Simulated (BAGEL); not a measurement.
# BSiN2H5 (SMILES N[SiH]1BN1): HF/cc-pVDZ (density fitting with qzvpp-jkfit)

What is the vertical ionisation energy of BSiN2H5 at HF/cc-pVDZ (density fitting with qzvpp-jkfit)? 

The calculation is run with BAGEL 1.2.2.

18 further runs of the same task are left out: 2 that didn't finish, 16 set aside as unsound or not needed.

**1. The structure to begin with**

BSiN2H5 has 9 atoms, charge 0, and is taken as a singlet. SMILES: `N[SiH]1BN1`. The shape is that of a PBE0-D4/def2-TZVP optimisation. This is one conformer, not always the lowest.

Bond lengths: N1–Si2 1.702 Å, Si2–B3 1.914 Å, Si2–N4 1.755 Å, B3–N4 1.389 Å, N1–H5 1.006 Å, N1–H6 1.005 Å, Si2–H7 1.482 Å, B3–H8 1.190 Å, N4–H9 1.011 Å. Some angles: N1–Si2–B3 127.2°, N1–Si2–N4 121.8°, B3–Si2–N4 44.2°, Si2–B3–N4 61.8°, Si2–N4–B3 74.0°, N1–Si2–H7 105.5°, B3–Si2–H7 127.1°, N4–Si2–H7 113.4°, Si2–N1–H5 122.6°, Si2–N1–H6 123.2°.

**2. A single-point energy at HF/cc-pVDZ (density fitting with qzvpp-jkfit)**

Input file hf.json:

```json
{ "bagel" : [

{
  "title" : "molecule",
  "basis" : "cc-pvdz.json",
  "df_basis" : "qzvpp-jkfit",
  "angstrom" : "true",
  "geometry" : [
    { "atom" : "N", "xyz" : [   -0.637800,    1.588100,    0.218200 ] },
    { "atom" : "Si", "xyz" : [    0.258900,    0.175500,    0.530500 ] },
    { "atom" : "B", "xyz" : [   -0.233900,   -1.625800,    0.110200 ] },
    { "atom" : "N", "xyz" : [    0.650500,   -0.971600,   -0.738400 ] },
    { "atom" : "H", "xyz" : [   -0.221300,    2.503300,    0.212900 ] },
    { "atom" : "H", "xyz" : [   -1.561800,    1.577300,   -0.177300 ] },
    { "atom" : "H", "xyz" : [    1.441200,    0.620900,    1.305200 ] },
    { "atom" : "H", "xyz" : [   -0.741300,   -2.702400,    0.114400 ] },
    { "atom" : "H", "xyz" : [    1.134000,   -1.211600,   -1.592900 ] }
  ]
},
{
  "title" : "hf"
},
{
  "title" : "print",
  "file" : "orbitals.molden",
  "orbitals" : "true"
}

]}
```

The basis set cc-pVDZ is read from a file made from the Basis Set Exchange's data (not shown).

Started as:

```sh
$ BAGEL_NUM_THREADS=1 BAGEL hf.json > hf.out
```

What it wrote:

```text
* using 1 threads per process

  ===============================================================
  ===============================================================

  *** Geometry ***

  { "atom" : "N", "xyz" : [     -1.205267,      3.001074,      0.412338 ] },
  { "atom" : "Si", "xyz" : [      0.489250,      0.331647,      1.002500 ] },
  { "atom" : "B", "xyz" : [     -0.442007,     -3.072317,      0.208248 ] },
  { "atom" : "N", "xyz" : [      1.229267,     -1.836058,     -1.395374 ] },
  { "atom" : "H", "xyz" : [     -0.418196,      4.730551,      0.402323 ] },
  { "atom" : "H", "xyz" : [     -2.951374,      2.980665,     -0.335048 ] },
  { "atom" : "H", "xyz" : [      2.723473,      1.173331,      2.466471 ] },
  { "atom" : "H", "xyz" : [     -1.400854,     -5.106796,      0.216185 ] },
  { "atom" : "H", "xyz" : [      2.142949,     -2.289592,     -3.010145 ] },

  Number of auxiliary basis functions:      447

  Since a DF basis is specified, we compute 2- and 3-index integrals:
    o Being stored without compression. Storage requirement is 0.026 GB

  Number of basis functions:       85
  Number of electrons      :       38

    * METHOD: MOLECULE                             0.21

  *** RHF ***

  === Nuclear Repulsion ===
   149.9626743324

      * DIIS with orbital gradients will be used.

  === RHF iteration (cc-pvdz.json) ===
      0       -425.10940359          0.02196270           0.05
      1       -425.33632983          0.01471300           0.05
      2       -425.44861763          0.00179596           0.05
      3       -425.45082513          0.00073104           0.06
      4       -425.45113392          0.00015909           0.05
      5       -425.45115131          0.00004620           0.05
      6       -425.45115326          0.00001494           0.05
      7       -425.45115360          0.00000454           0.05
      8       -425.45115364          0.00000159           0.05
      9       -425.45115364          0.00000061           0.05
     10       -425.45115364          0.00000021           0.05
     11       -425.45115364          0.00000011           0.05
     12       -425.45115364          0.00000003           0.05
     13       -425.45115364          0.00000001           0.05
    * SCF iteration converged.

    * Permanent dipole moment:
           (   -0.033330,    -0.550223,     0.542024) a.u.

    * METHOD: HF                                   0.90

    * METHOD: PRINT                                0.02

  ===============================================================
```

Run time: 1.3 s. Hardware: 1 thread of Arm Neoverse V1, shared host; peak memory 0.11 GiB.

**3. The doublet cation at the same level**

Input file input.json:

```json
{ "bagel": [

{
  "title": "molecule",
  "basis": "cc-pvdz.json",
  "df_basis": "qzvpp-jkfit",
  "angstrom": "true",
  "geometry": [
    { "atom": "N", "xyz": [      -0.637800,       1.588100,       0.218200 ] },
    { "atom": "Si", "xyz": [       0.258900,       0.175500,       0.530500 ] },
    { "atom": "B", "xyz": [      -0.233900,      -1.625800,       0.110200 ] },
    { "atom": "N", "xyz": [       0.650500,      -0.971600,      -0.738400 ] },
    { "atom": "H", "xyz": [      -0.221300,       2.503300,       0.212900 ] },
    { "atom": "H", "xyz": [      -1.561800,       1.577300,      -0.177300 ] },
    { "atom": "H", "xyz": [       1.441200,       0.620900,       1.305200 ] },
    { "atom": "H", "xyz": [      -0.741300,      -2.702400,       0.114400 ] },
    { "atom": "H", "xyz": [       1.134000,      -1.211600,      -1.592900 ] }
  ]
},

{
  "title": "uhf",
  "charge": 1,
  "nopen": 1
},

{
  "title": "print",
  "file": "orbitals.molden",
  "orbitals": "true"
}

]}
```

The basis set cc-pVDZ is read from a file made from the Basis Set Exchange's data (not shown).

Started as:

```sh
$ BAGEL_NUM_THREADS=1 BAGEL input.json > input.out
```

What it wrote:

```text
* using 1 threads per process

  ===============================================================
  ===============================================================

  *** Geometry ***

  { "atom" : "N", "xyz" : [     -1.205267,      3.001074,      0.412338 ] },
  { "atom" : "Si", "xyz" : [      0.489250,      0.331647,      1.002500 ] },
  { "atom" : "B", "xyz" : [     -0.442007,     -3.072317,      0.208248 ] },
  { "atom" : "N", "xyz" : [      1.229267,     -1.836058,     -1.395374 ] },
  { "atom" : "H", "xyz" : [     -0.418196,      4.730551,      0.402323 ] },
  { "atom" : "H", "xyz" : [     -2.951374,      2.980665,     -0.335048 ] },
  { "atom" : "H", "xyz" : [      2.723473,      1.173331,      2.466471 ] },
  { "atom" : "H", "xyz" : [     -1.400854,     -5.106796,      0.216185 ] },
  { "atom" : "H", "xyz" : [      2.142949,     -2.289592,     -3.010145 ] },

  Number of auxiliary basis functions:      447

  Since a DF basis is specified, we compute 2- and 3-index integrals:
    o Being stored without compression. Storage requirement is 0.026 GB

  Number of basis functions:       85
  Number of electrons      :       38

    * METHOD: MOLECULE                             0.21

  *** Open-shell HF ***

  === Nuclear Repulsion ===
   149.9626743324

      * DIIS with orbital gradients will be used.

  === UHF iteration (cc-pvdz.json) ===
      0       -424.84364306          0.03889324           0.10
      1       -425.04233106          0.02867097           0.10
      2       -425.10770843          0.01743004           0.10
      3       -425.15472338          0.00184745           0.10
      4       -425.15575221          0.00080540           0.10
      5       -425.15599933          0.00033718           0.10
      6       -425.15612210          0.00015232           0.10
      7       -425.15617283          0.00007469           0.10
      8       -425.15619163          0.00004271           0.10
      9       -425.15620118          0.00002563           0.10
     10       -425.15620479          0.00001489           0.10
     11       -425.15620639          0.00000993           0.10
     12       -425.15620713          0.00000698           0.10
     13       -425.15620767          0.00000434           0.10
     14       -425.15620790          0.00000221           0.10
     15       -425.15620795          0.00000161           0.10
     16       -425.15620797          0.00000125           0.10
     17       -425.15620798          0.00000084           0.10
     18       -425.15620799          0.00000057           0.10
     19       -425.15620799          0.00000039           0.10
     20       -425.15620799          0.00000025           0.10
     21       -425.15620799          0.00000014           0.10
     22       -425.15620799          0.00000009           0.10
     23       -425.15620799          0.00000004           0.10
     24       -425.15620799          0.00000003           0.10
     25       -425.15620799          0.00000002           0.10
     26       -425.15620799          0.00000001           0.10
     27       -425.15620799          0.00000001           0.10
    * SCF iteration converged.

    * S^2 (UHF) is 0.7614

    * Permanent dipole moment:
           (    0.134713,     0.442720,     0.208527) a.u.

    * METHOD: UHF                                  2.96

    * METHOD: PRINT                                0.02

  ===============================================================
```

It took 3.3 s on 1 thread of Arm Neoverse V1, shared host; peak memory 0.11 GiB.

**4. What came out**

At HF/cc-pVDZ (density fitting with qzvpp-jkfit):

```
                                          quantity          value
                     singlet BSiN2H5: total energy  -425.45115 Eh
                    singlet BSiN2H5: dipole moment         1.96 D
                      singlet BSiN2H5: HOMO energy       -9.18 eV
                      singlet BSiN2H5: LUMO energy        3.78 eV
                    singlet BSiN2H5: HOMO–LUMO gap       12.96 eV
                      doublet cation: total energy  -425.15621 Eh
                              doublet cation: ⟨S²⟩          0.761
vertical ionisation energy (to the doublet cation)       8.026 eV
```

Removing an electron at fixed nuclei costs 8.03 eV (774 kJ/mol). −ε(HOMO) before ionisation, 9.18 eV, is 1.16 eV above this ionisation energy.
